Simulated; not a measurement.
# SrEr: what a guessed cell relaxes into

Where does this trial cell of SrEr go when cell and atoms are let free?

Program: an electronic-structure code. Level of theory: DFT PBE, scalar-relativistic, plane waves, PAW; 4f electrons in the core of a trivalent norm-conserving potential. These are calculated values, not measurements.

1 further run of the same task is left out (it didn't finish).

## Step 1: The starting structure

It takes space group Pm-3m (No. 221, cubic). Conventional cell: a = 3.920 Å, b = 3.920 Å, c = 3.920 Å, α = 90.00°, β = 90.00°, γ = 90.00°. Around Sr (site symmetry m-3m) lie 8 Er at 3.39 Å. Er (site symmetry m-3m) is surrounded by 8 Sr at 3.39 Å.

Coordinates:

```
Sr Er
1.0
     3.91991    0.00000    0.00000
     0.00000    3.91991    0.00000
     0.00000    0.00000    3.91991
Sr Er
1 1
Direct
  0.50000 0.50000 0.50000
  0.00000 0.00000 0.00000
```

A structure generator made this guess: random cell by space group and Wyckoff sites (Pm-3m, No. 221). The dimensions are guesses.

## Step 2: A first look at the guess

Contents of input.yaml:

```yaml
crystal:
  lattice:
    - [3.91991015, 0.0, 0.0]
    - [0.0, 3.91991015, 0.0]
    - [0.0, 0.0, 3.91991015]
  atoms:
    - { symbol: Sr, position: [0.5, 0.5, 0.5] }
    - { symbol: Er, position: [0.0, 0.0, 0.0] }
basis:
  ecutwfc: 770
kpoints:
  mp_grid: { grid: [4, 4, 4] }
hamiltonian:
  xc: pbe
  pseudopotentials:
    kind: paw
    paw: { Er: "pseudopotentials/pbe/nc/lanthanide_3plus/Er.nc.paw" }
scf:
  occupations: { method: gaussian, width: 0.1 }
  lower_state_search: "off"
output:
  forces: true
  stress: true
  eigenvalues: true
```

Run with:

```bash
$ dft run input.yaml --threads 1 --pin off --max-ram 2560MiB --backend cpu --events-out ev --progress --plain --runs-dir out
```

Log (excerpt; [...] marks lines left out):

```text
Warning: RAYON_NUM_THREADS=1 ignored (pool sized by the plan → 1); use --threads N
Er: read from a norm-conserving record beside PAW files; such a site has no one-centre terms, and under a hybrid no exact exchange with its core (scaled_semilocal), whatever hamiltonian.pseudopotentials.frozen_core_exchange says
[...]
Pseudopotentials: kind: paw
Pseudopotential: Sr, paw, valence charge 10, recommended cutoff 420 eV (normal), Sr.paw
Pseudopotential: Er, nc, valence charge 11, recommended cutoff 761.918815 eV (normal), <dir>
Functional definition: PBE
[...]
Crystal: 2 atoms, lattice volume = 60.232 Å³
Basis set: ecut = 770 eV, 2945 PW (Γ), exchange–correlation on 72×72×72 points (8 copies of the dense FFT grid, shifted against one another)
Bands: 15, of which v1, the nominal top of the filled ones, is band 11 counted from 1 (10 counted from 0)
Symmetry: 48 space group operations
Space group: Pm-3m (ITA 221), of the structure as read, at distance tolerance 3.9e-5 Å
k-points: 10 of 64
[...]
SCF iter   1: F=—  HF=-4771.626571 eV  |F-HF|=—  |Δ(HF+E_count)|=         —  Δρ=2.00e-2  dr2=4.87e-1  ethr=3.10e-3  ⟨swp⟩=7.3  Hψ=979  notcnv=0
[...]
SCF iter   7: F=-4771.478506 eV  HF=-4771.478506 eV  |F-HF|=5.21e-10  |Δ(HF+E_count)|=   3.93e-9  Δρ=2.48e-6  dr2=2.94e-9  ethr=4.42e-10  ⟨swp⟩=2.9  Hψ=611  notcnv=0
[...]
SCF converged after 7 iterations
Free energy (F): -4771.478506 eV
[...]
E sigma→0 (E₀):  -4771.471740 eV
Entropy (-TS):   -0.013532 eV (-6.766 meV/atom)
Fermi energy:    10.505417 eV
[...]
--- Forces (eV/Å), atoms counted from 1 ---
  atom   1  Sr    -0.00000000     0.00000000     0.00000000
  atom   2  Er    -0.00000000    -0.00000000     0.00000000
[...]
--- Stress (GPa, compression-positive) ---
        9.773214      -0.000000       0.000000
       -0.000000       9.773214       0.000000
        0.000000       0.000000       9.773214
  P = ⅓ Tr σ = 9.7732 GPa (97.732 kbar)
--- Band table (eV; the first three rows and the last of 10) ---
  k-point 0: bands = ["-40.7581", "-24.6642", "-14.5709", "-14.5709", "-14.5709", "-6.6694", "-6.6694", "-6.6694", "5.5308", "8.9526", "8.9526", "12.8206", "12.8206", "12.8206", "15.3117"]
[...]
```

Run time: 2 s. Hardware: 1 thread of Arm Neoverse V1, shared host; peak memory 0.28 GiB.

From the probe: pressure 9.8 GPa, largest force 0.00 eV/Å, gap on this mesh none (metal). A guess like this is first relaxed loosely on the coarse mesh.

## Step 3: A loose first relaxation

input.yaml: that of step 2 with these lines changed.

```diff
@@ -24 +24,6 @@
   eigenvalues: true
+relax:
+  adjacent_minimum: "off"
+  f_tol: 0.04
+  max_steps: 70
+  cell: { stress_tol: 0.4 }
```

Run with:

```bash
$ dft run input.yaml --threads 1 --pin off --max-ram 2560MiB --backend cpu --events-out ev --progress --plain --runs-dir out
```

Log:

```text
Warning: RAYON_NUM_THREADS=1 ignored (pool sized by the plan → 1); use --threads N
Er: read from a norm-conserving record beside PAW files; such a site has no one-centre terms, and under a hybrid no exact exchange with its core (scaled_semilocal), whatever hamiltonian.pseudopotentials.frozen_core_exchange says
Engine: dft, aarch64-unknown-linux-gnu
[... 4 set-up lines as earlier in the session ...]
  parameter kappa = 0.804
  parameter beta = 0.06672455060314922
  exchange = pbe_x(kappa = kappa, mu = beta*pi^2/3)
  correlation = pbe_c(beta = beta)
Crystal: 2 atoms, lattice volume = 60.232 Å³
Basis set: ecut = 770 eV, 2945 PW (Γ), exchange–correlation on 72×72×72 points (8 copies of the dense FFT grid, shifted against one another)
Bands: 15, of which v1, the nominal top of the filled ones, is band 11 counted from 1 (10 counted from 0)
[... 2 set-up lines as earlier in the session ...]
k-points: 10 of 64
Non-local potential: Sr, projectors of the file, l = 0: 3, l = 1: 2, l = 2: 2
Non-local potential: Er, projectors of the file, l = 0: 2, l = 1: 2, l = 2: 2, l = 3: 1
PAW form: soft (Blöchl's): semilocal exchange-correlation on the pseudo side does not see the compensation charge
PAW one-centre angular grid: Sr, 110 points (default); XC on 64 Gauss nodes
Initial density: superposition of atomic densities (chi_scale 0.1, normalization cell, long waves kept (reshape's long-wave potential 0.00 eV rms))
Initial wavefunctions: pseudopotential atomic-orbital guess
Functional: x = pbe(κ = 0.804, μ = 0.2195149727645171), c = pbe(β = 0.06672455060314922)
SCF iter   1: F=—  HF=-4771.626571 eV  |F-HF|=—  |Δ(HF+E_count)|=         —  Δρ=2.00e-2  dr2=4.87e-1  ethr=3.10e-3  ⟨swp⟩=7.3  Hψ=979  notcnv=0
preconditioner: auto → Resta (q_TF=auto, 2.289 Å⁻¹)  ε∞=12.5  [insulator: Δε(μ)=0.152 eV  Ē_g=3.154 eV  σ=0.100 eV  W_gap=0.55  n_scr=18 (ndim 8)  ℏωp=10.7 eV  f_vac=0.000  D(μ)=2.19/eV (n_scr^D=18)  ε∞_Penn≈12.5]
SCF iter   2: F=—  HF=-4771.517578 eV  |F-HF|=—  |Δ(HF+E_count)|=   1.09e-1  Δρ=1.23e-2  dr2=1.67e-1  ethr=2.32e-3  ⟨swp⟩=2.7  Hψ=269  notcnv=0  defer=1
SCF iter   3: F=—  HF=-4771.478463 eV  |F-HF|=—  |Δ(HF+E_count)|=   3.91e-2  Δρ=2.48e-3  dr2=3.52e-3  ethr=7.94e-4  ⟨swp⟩=3.3  Hψ=315  notcnv=0  defer=1
SCF iter   4: F=—  HF=-4771.478643 eV  |F-HF|=—  |Δ(HF+E_count)|=   1.80e-4  Δρ=6.89e-4  dr2=4.79e-4  ethr=1.68e-5  ⟨swp⟩=2.1  Hψ=257  notcnv=0  defer=1
SCF iter   5: F=—  HF=-4771.478499 eV  |F-HF|=—  |Δ(HF+E_count)|=   1.44e-4  Δρ=1.02e-4  dr2=5.06e-6  ethr=2.28e-6  ⟨swp⟩=2.0  Hψ=222  notcnv=0  defer=1
SCF iter   6: F=—  HF=-4771.478506 eV  |F-HF|=—  |Δ(HF+E_count)|=   7.16e-6  Δρ=1.36e-5  dr2=9.28e-8  ethr=4.76e-10  ⟨swp⟩=7.9  Hψ=1089  notcnv=0
SCF iter   7: F=-4771.478506 eV  HF=-4771.478506 eV  |F-HF|=5.21e-10  |Δ(HF+E_count)|=   3.93e-9  Δρ=2.48e-6  dr2=2.94e-9  ethr=4.42e-10  ⟨swp⟩=2.9  Hψ=611  notcnv=0
SCF 1 converged in 7 iterations: F = -4771.478506 eV  dr2 = 2.94e-9
relax step   1: F+E_penalty+E_count = -4771.47850608 eV  Δ(F+E_penalty+E_count) = +0.000e0 eV  max|allowed force component| = 7.018e-30 eV/Å  Δτ_max = 0.0000 Å  P = +9.773 GPa  Ω = 60.232 Å³  (7 SCF iters, dr2 threshold 1.00e-7 eV, accepted)
Crystal: 2 atoms, lattice volume = 69.478 Å³
Basis set: ecut = 770 eV, 3407 PW (Γ), exchange–correlation on 72×72×72 points (8 copies of the dense FFT grid, shifted against one another)
Initial density: handed on by an earlier stage of this run
Initial wavefunctions: those handed on with the density
iter 1 solved again at ethr=3.18e-5 eV; its pass at ethr=3.10e-3 eV (dr2=6.68e-3 eV) is discarded
SCF iter   1: F=—  HF=-4771.845709 eV  |F-HF|=—  |Δ(HF+E_count)|=         —  Δρ=3.37e-3  dr2=6.83e-3  ethr=3.18e-5  ⟨swp⟩=1.3  Hψ=1205  notcnv=0
preconditioner: auto → Kerker (q_TF=auto, 2.235 Å⁻¹)  [metal: Δε(μ)=0.074 eV  Ē_g=2.866 eV  σ=0.100 eV  W_gap=0.36  n_scr=18 (ndim 8)  ℏωp=10.0 eV  f_vac=0.000  D(μ)=2.77/eV (n_scr^D=26)]
SCF iter   2: F=—  HF=-4771.845119 eV  |F-HF|=—  |Δ(HF+E_count)|=   5.90e-4  Δρ=1.93e-3  dr2=2.48e-3  ethr=3.18e-5  ⟨swp⟩=1.0  Hψ=150  notcnv=0
SCF iter   3: F=—  HF=-4771.844986 eV  |F-HF|=—  |Δ(HF+E_count)|=   1.33e-4  Δρ=3.48e-4  dr2=7.09e-5  ethr=1.18e-5  ⟨swp⟩=2.0  Hψ=207  notcnv=0
SCF iter   4: F=—  HF=-4771.844996 eV  |F-HF|=—  |Δ(HF+E_count)|=   9.46e-6  Δρ=7.70e-5  dr2=3.44e-6  ethr=3.37e-7  ⟨swp⟩=2.3  Hψ=253  notcnv=0
SCF iter   5: F=-4771.844996 eV  HF=-4771.844996 eV  |F-HF|=5.16e-8  |Δ(HF+E_count)|=   1.13e-7  Δρ=1.66e-5  dr2=1.45e-7  ethr=9.52e-10  ⟨swp⟩=6.4  Hψ=957  notcnv=0
SCF 2 converged in 5 iterations: F = -4771.844996 eV  dr2 = 1.45e-7
relax step   2: F+E_penalty+E_count = -4771.84499573 eV  Δ(F+E_penalty+E_count) = -3.665e-1 eV  max|allowed force component| = 4.010e-30 eV/Å  Δτ_max = 0.0000 Å  P = +3.490 GPa  Ω = 69.478 Å³  energy of the carried Pulay correction = -1.758e-4 eV  (5 SCF iters, dr2 threshold 2.00e-7 eV, accepted)
Crystal: 2 atoms, lattice volume = 75.935 Å³
Basis set: ecut = 770 eV, 3743 PW (Γ), exchange–correlation on 72×72×72 points (8 copies of the dense FFT grid, shifted against one another)
iter 1 solved again at ethr=7.59e-6 eV; its pass at ethr=3.10e-3 eV (dr2=1.59e-3 eV) is discarded
SCF iter   1: F=—  HF=-4771.925348 eV  |F-HF|=—  |Δ(HF+E_count)|=         —  Δρ=1.83e-3  dr2=2.08e-3  ethr=7.59e-6  ⟨swp⟩=2.7  Hψ=1207  notcnv=0
preconditioner: auto → Kerker (q_TF=auto, 2.202 Å⁻¹)  [metal: Δε(μ)=0.027 eV  Ē_g=2.779 eV  σ=0.100 eV  W_gap=0.15  n_scr=18 (ndim 8)  ℏωp=9.5 eV  f_vac=0.000  D(μ)=3.07/eV (n_scr^D=26)]
SCF iter   2: F=—  HF=-4771.925495 eV  |F-HF|=—  |Δ(HF+E_count)|=   1.47e-4  Δρ=1.13e-3  dr2=8.14e-4  ethr=7.59e-6  ⟨swp⟩=1.0  Hψ=150  notcnv=0
SCF iter   3: F=—  HF=-4771.925720 eV  |F-HF|=—  |Δ(HF+E_count)|=   2.25e-4  Δρ=1.76e-4  dr2=2.34e-5  ethr=3.88e-6  ⟨swp⟩=2.6  Hψ=212  notcnv=0
SCF iter   4: F=—  HF=-4771.925717 eV  |F-HF|=—  |Δ(HF+E_count)|=   3.04e-6  Δρ=2.53e-5  dr2=5.03e-7  ethr=1.11e-7  ⟨swp⟩=2.0  Hψ=202  notcnv=0
SCF iter   5: F=-4771.925717 eV  HF=-4771.925717 eV  |F-HF|=8.02e-9  |Δ(HF+E_count)|=   1.30e-7  Δρ=8.03e-6  dr2=6.51e-8  ethr=9.52e-10  ⟨swp⟩=7.1  Hψ=797  notcnv=0
SCF 3 converged in 5 iterations: F = -4771.925717 eV  dr2 = 6.51e-8
relax step   3: F+E_penalty+E_count = -4771.92571702 eV  Δ(F+E_penalty+E_count) = -8.072e-2 eV  max|allowed force component| = 3.550e-30 eV/Å  Δτ_max = 0.0000 Å  P = +0.675 GPa  Ω = 75.935 Å³  energy of the carried Pulay correction = -2.846e-4 eV  (5 SCF iters, dr2 threshold 2.00e-7 eV, accepted)
Crystal: 2 atoms, lattice volume = 77.664 Å³
Basis set: ecut = 770 eV, 3791 PW (Γ), exchange–correlation on 72×72×72 points (8 copies of the dense FFT grid, shifted against one another)
iter 1 solved again at ethr=5.06e-7 eV; its pass at ethr=3.10e-3 eV (dr2=1.06e-4 eV) is discarded
SCF iter   1: F=—  HF=-4771.929604 eV  |F-HF|=—  |Δ(HF+E_count)|=         —  Δρ=4.17e-4  dr2=1.26e-4  ethr=5.06e-7  ⟨swp⟩=3.1  Hψ=1207  notcnv=0
preconditioner: auto → Kerker (q_TF=auto, 2.194 Å⁻¹)  [metal: Δε(μ)=0.052 eV  Ē_g=2.750 eV  σ=0.100 eV  W_gap=0.28  n_scr=18 (ndim 8)  ℏωp=9.4 eV  f_vac=0.000  D(μ)=3.05/eV (n_scr^D=26)]
SCF iter   2: F=—  HF=-4771.929599 eV  |F-HF|=—  |Δ(HF+E_count)|=   4.84e-6  Δρ=2.65e-4  dr2=5.26e-5  ethr=5.06e-7  ⟨swp⟩=1.1  Hψ=151  notcnv=0
SCF iter   3: F=—  HF=-4771.929612 eV  |F-HF|=—  |Δ(HF+E_count)|=   1.35e-5  Δρ=3.97e-5  dr2=1.07e-6  ethr=2.51e-7  ⟨swp⟩=2.1  Hψ=182  notcnv=0
SCF iter   4: F=-4771.929613 eV  HF=-4771.929613 eV  |F-HF|=5.77e-9  |Δ(HF+E_count)|=   4.76e-7  Δρ=4.60e-6  dr2=1.22e-8  ethr=9.52e-10  ⟨swp⟩=7.4  Hψ=829  notcnv=0
SCF 4 converged in 4 iterations: F = -4771.929613 eV  dr2 = 1.22e-8
relax step   4: F+E_penalty+E_count = -4771.92961282 eV  Δ(F+E_penalty+E_count) = -3.896e-3 eV  max|allowed force component| = 9.269e-30 eV/Å  Δτ_max = 0.0000 Å  P = +0.061 GPa  Ω = 77.664 Å³  energy of the carried Pulay correction = -3.120e-4 eV  (4 SCF iters, dr2 threshold 2.00e-7 eV, accepted)
Basis set: ecut = 770 eV, 3791 PW (Γ), exchange–correlation on 80×80×80 points (8 copies of the dense FFT grid, shifted against one another)
Initial wavefunctions: pseudopotential atomic-orbital guess (no wavefunctions were taken with the density)
iter 1 solved again at ethr=1.21e-7 eV; its pass at ethr=3.10e-3 eV (dr2=2.53e-5 eV) is discarded
SCF iter   1: F=—  HF=-4771.935405 eV  |F-HF|=—  |Δ(HF+E_count)|=         —  Δρ=4.01e-4  dr2=7.74e-6  ethr=1.21e-7  ⟨swp⟩=4.2  Hψ=1512  notcnv=0
preconditioner: auto → Kerker (q_TF=auto, 2.194 Å⁻¹)  [metal: Δε(μ)=0.052 eV  Ē_g=2.751 eV  σ=0.100 eV  W_gap=0.29  n_scr=18 (ndim 8)  ℏωp=9.4 eV  f_vac=0.000  D(μ)=3.05/eV (n_scr^D=26)]
SCF iter   2: F=—  HF=-4771.935428 eV  |F-HF|=—  |Δ(HF+E_count)|=   2.30e-5  Δρ=2.08e-4  dr2=2.05e-6  ethr=3.69e-8  ⟨swp⟩=2.0  Hψ=254  notcnv=0
SCF iter   3: F=—  HF=-4771.935437 eV  |F-HF|=—  |Δ(HF+E_count)|=   8.85e-6  Δρ=3.55e-6  dr2=4.42e-9  ethr=9.77e-9  ⟨swp⟩=2.0  Hψ=254  notcnv=0
SCF iter   4: F=-4771.935437 eV  HF=-4771.935437 eV  |F-HF|=7.91e-11  |Δ(HF+E_count)|=   2.46e-9  Δρ=6.89e-7  dr2=3.99e-10  ethr=6.10e-12  ⟨swp⟩=6.5  Hψ=691  notcnv=0
SCF 5 converged in 4 iterations: F = -4771.935437 eV  dr2 = 3.99e-10
relax step   5: F+E_penalty+E_count = -4771.93543696 eV  Δ(F+E_penalty+E_count) = -5.824e-3 eV  max|allowed force component| = 8.415e-30 eV/Å  Δτ_max = 0.0000 Å  P = +0.211 GPa  Ω = 77.664 Å³  stress off target by 2.11e-1 GPa  SCF on the basis re-selected at this cell (its energy is not comparable with the rows above)  (4 SCF iters)
basis re-selected at this cell: Δ(F+E_penalty+E_count) = -5.824e-3 eV, ΔP = +0.150 GPa vs the last step (what re-selecting the basis moved, of the pressure what is left beyond the Pulay correction that the steps carried, after the strain that the cell walked since its last selection, with what the two solves' SCF thresholds leave and, on support functions, any second-order correction that the steps lacked; it is no measure of the basis error at this ecutwfc). The dense FFT grid was sized anew with the basis: this SCF ran on 40×40×40 points, the steps before it on 36×36×36, so part of this shift can come from that change (see relax.cell in the input reference). This SCF's stress stands 2.11e-1 GPa from its target on what of the cell is left free (relax.cell.stress_tol is 4.00e-1 GPa) and its largest allowed force component is 8.41e-30 eV/Å (relax.f_tol is 4.00e-2 eV/Å): within both
SCF converged after 4 iterations
Free energy (F): -4771.935437 eV
Harris-Foulkes:  -4771.935437 eV  (|F-HF|=7.91e-11)
Internal energy: -4771.920209 eV  (E = F + TS)
E sigma→0 (E₀):  -4771.927823 eV
Entropy (-TS):   -0.015228 eV (-7.614 meV/atom)
Fermi energy:    7.854279 eV
--- Per-component energies (eV) ---
  E_band       = -278.277535
  E_kinetic    = 544.442238
  E_local      = -1343.834850  (includes V_loc(G=0)·N_el)
  E_nonlocal   = 196.727386
  E_hartree    = 365.604483
  E_xc         = -484.288850
  E_vxc        = -366.202711  (∫ρ·V_xc dr)
  E_paw        = -2694.703434  (= ΣΔE_a)
  E_vpaw       = -40.618587  (= ΣTr[D̂ρ^β])
  E_aug_tail   = -0.000000  (compensation charges beyond the density's cutoff)
  E_ewald      = -1355.867181
  E_smearing   = -0.015228  (= −TS)
  E_closure    = 0.000000  (closes the sum)
  Σ components = -4771.935437   (vs F -4771.935437, Δ=0.00e0)
--- Forces (eV/Å), atoms counted from 1 ---
  atom   1  Sr     0.00000000    -0.00000000    -0.00000000
  atom   2  Er     0.00000000     0.00000000     0.00000000
  max |Σ_I F_I| component: 1.68e-29 eV/Å
--- Stress (GPa, compression-positive) ---
        0.211096       0.000000       0.000000
        0.000000       0.211096      -0.000000
        0.000000      -0.000000       0.211096
  P = ⅓ Tr σ = 0.2111 GPa (2.111 kbar)
--- Band table (eV; the first three rows and the last of 10) ---
  k-point 0: bands = ["-44.1388", "-27.7705", "-17.8839", "-17.8839", "-17.8839", "-9.7743", "-9.7743", "-9.7743", "3.1594", "6.8360", "6.8360", "9.7527", "9.7527", "9.7527", "11.8426"]
  k-point 1: bands = ["-44.1384", "-27.7680", "-17.9023", "-17.8818", "-17.8818", "-9.8425", "-9.7719", "-9.7719", "3.8661", "6.9464", "7.2421", "9.5152", "9.5152", "10.0320", "10.6491"]
  k-point 2: bands = ["-44.1381", "-27.7655", "-17.9205", "-17.8797", "-17.8797", "-9.9091", "-9.7695", "-9.7695", "5.3340", "5.9684", "8.0122", "9.3009", "9.3337", "9.3337", "10.4356"]
  k-point 9: bands = ["-44.1365", "-27.7548", "-17.9147", "-17.9147", "-17.9147", "-9.8775", "-9.8775", "-9.8775", "7.8239", "7.8239", "7.8239", "8.0021", "8.0021", "8.0021", "10.4716"]
--- Relaxed structure (4 steps of the walk, 4 accepted, 1 SCFs on fresh bases) ---
  F+E_penalty+E_count = -4771.93543696 eV   max|allowed force component| = 8.415e-30 eV/Å   (the final SCF, on the basis selected at the relaxed cell)
  cell:  # Å, volume = 77.6642 Å³
    - [4.266518123611291, 2.5679065925163142e-33, 6.419766481290786e-34]
    - [4.108650548026102e-33, 4.266518123611291, -1.6049416203226964e-34]
    - [8.345696425678021e-34, -1.6049416203226964e-34, 4.26651812361129]
  atoms:
    - { symbol: Sr, position: [0.49999999999999994, 0.49999999999999994, 0.49999999999999994] }
    - { symbol: Er, position: [1.3050685395849743e-35, -7.676873762038529e-37, 9.309434683970696e-49] }
```

Wall time 9.2 s (1 thread of Arm Neoverse V1, shared host); peak memory 0.33 GiB.

Relaxation path:

| step | E - E(step 1) (eV/cell) | largest force component (eV/Å) | pressure (GPa) | volume (Å³) |
| --- | --- | --- | --- | --- |
| 1 | 0.0000 | 0.0000 | 9.77 | 60.23 |
| 2 | -0.3665 | 0.0000 | 3.49 | 69.48 |
| 3 | -0.4472 | 0.0000 | 0.67 | 75.94 |
| 4 | -0.4511 | 0.0000 | 0.06 | 77.66 |
| 5 | -0.4569 | 0.0000 | 0.21 | 77.66 |

Step 1 is the start. Step 5 repeats the geometry before it on a plane-wave basis chosen anew for that cell, so its energy need not be comparable with the rows above.

|  | before | after | change |
| --- | --- | --- | --- |
| a (Å) | 3.920 | 4.267 | +8.8 % |
| b (Å) | 3.920 | 4.267 | +8.8 % |
| c (Å) | 3.920 | 4.267 | +8.8 % |
| volume (Å³/atom) | 30.12 | 38.83 | +28.9 % |
| shortest distance (Å) | 3.395 | 3.695 | +8.8 % |
| space group (0.01 Å) | Pm-3m | Pm-3m | same |

Forces and stress were held to the start's 48 operations: a distortion of lower symmetry was not tested.

## Step 4: Full relaxation

The end of the coarse run is made exact in the group found at a tolerance of 0.06 Å and reduced to its primitive cell.

Contents of input.yaml:

```yaml
crystal:
  lattice:
    - [4.2665181236, 0.0, 0.0]
    - [0.0, 4.2665181236, 0.0]
    - [0.0, 0.0, 4.2665181236]
  atoms:
    - { symbol: Sr, position: [0.5, 0.5, 0.5] }
    - { symbol: Er, position: [0.0, 0.0, 0.0] }
basis:
  ecutwfc: 770
kpoints:
  mp_grid: { grid: [14, 14, 14] }
hamiltonian:
  xc: pbe
  pseudopotentials:
    kind: paw
    paw: { Er: "pseudopotentials/pbe/nc/lanthanide_3plus/Er.nc.paw" }
scf:
  occupations: { method: gaussian, width: 0.1 }
output:
  forces: true
  stress: true
  eigenvalues: true
relax:
  adjacent_minimum: "off"
  f_tol: 0.01
  max_steps: 80
  cell: { stress_tol: 0.05 }
```

Run with:

```bash
$ dft run input.yaml --threads 1 --pin off --max-ram 2560MiB --backend cpu --events-out ev --progress --plain --runs-dir out
```

Log (excerpt; [...] marks lines left out):

```text
Warning: RAYON_NUM_THREADS=1 ignored (pool sized by the plan → 1); use --threads N
Er: read from a norm-conserving record beside PAW files; such a site has no one-centre terms, and under a hybrid no exact exchange with its core (scaled_semilocal), whatever hamiltonian.pseudopotentials.frozen_core_exchange says
[...]
[... 4 set-up lines as earlier in the session ...]
[...]
Crystal: 2 atoms, lattice volume = 77.664 Å³
Basis set: ecut = 770 eV, 3791 PW (Γ), exchange–correlation on 80×80×80 points (8 copies of the dense FFT grid, shifted against one another)
Bands: 15, of which v1, the nominal top of the filled ones, is band 11 counted from 1 (10 counted from 0)
[... 1 set-up line as earlier in the session ...]
[...]
--- Stress (GPa, compression-positive) ---
        0.000921      -0.000000       0.000000
       -0.000000       0.000921      -0.000000
        0.000000      -0.000000       0.000921
  P = ⅓ Tr σ = 0.0009 GPa (0.009 kbar)
--- Band table (eV; the first three rows and the last of 120) ---
  k-point 0: bands = ["-44.1799", "-27.8465", "-17.9257", "-17.9257", "-17.9257", "-9.8489", "-9.8489", "-9.8489", "3.1122", "6.7965", "6.7965", "9.6952", "9.6952", "9.6952", "11.7740"]
[...]
--- Relaxed structure (3 steps of the walk, 3 accepted, 1 SCFs on fresh bases) ---
  F+E_penalty+E_count = -4771.94690085 eV   max|allowed force component| = 1.003e-30 eV/Å   (the final SCF, on the basis selected at the relaxed cell)
  cell:  # Å, volume = 78.1320 Å³
    - [4.275068428136012, 6.419766481290786e-35, 0.0]
    - [6.419766481290786e-35, 4.275068428136012, 8.024708101613482e-36]
    - [6.419766481290786e-35, 8.024708101613482e-36, 4.275068428136012]
  atoms:
    - { symbol: Sr, position: [0.5, 0.5, 0.5] }
    - { symbol: Er, position: [6.842515878529532e-48, -5.877676384129009e-38, 3.5266058304431933e-37] }
```

Run time: 82 s. Hardware: 1 thread of Arm Neoverse V1, shared host; peak memory 0.57 GiB.

Step by step:

```
step  energy from step 1 (eV/cell)  largest force component (eV/Å)  pressure (GPa)  volume (Å³)
   1                        0.0000                          0.0000            0.14        77.66
   2                       -0.0002                          0.0000            0.05        77.95
   3                       -0.0002                          0.0000            0.00        78.13
   4                       -0.0002                          0.0000            0.00        78.13
```

Step 1 is the start. Step 4 repeats the geometry before it on a plane-wave basis chosen anew for that cell, so its energy need not be comparable with the rows above.

|  | before | after | change |
| --- | --- | --- | --- |
| a (Å) | 4.267 | 4.275 | +0.2 % |
| b (Å) | 4.267 | 4.275 | +0.2 % |
| c (Å) | 4.267 | 4.275 | +0.2 % |
| volume (Å³/atom) | 38.83 | 39.07 | +0.6 % |
| shortest distance (Å) | 3.695 | 3.702 | +0.2 % |
| space group (0.01 Å) | Pm-3m | Pm-3m | same |

The run keeps the 48 symmetry operations of the start, so it could not have lowered the symmetry.

[end of part 1 of 2]
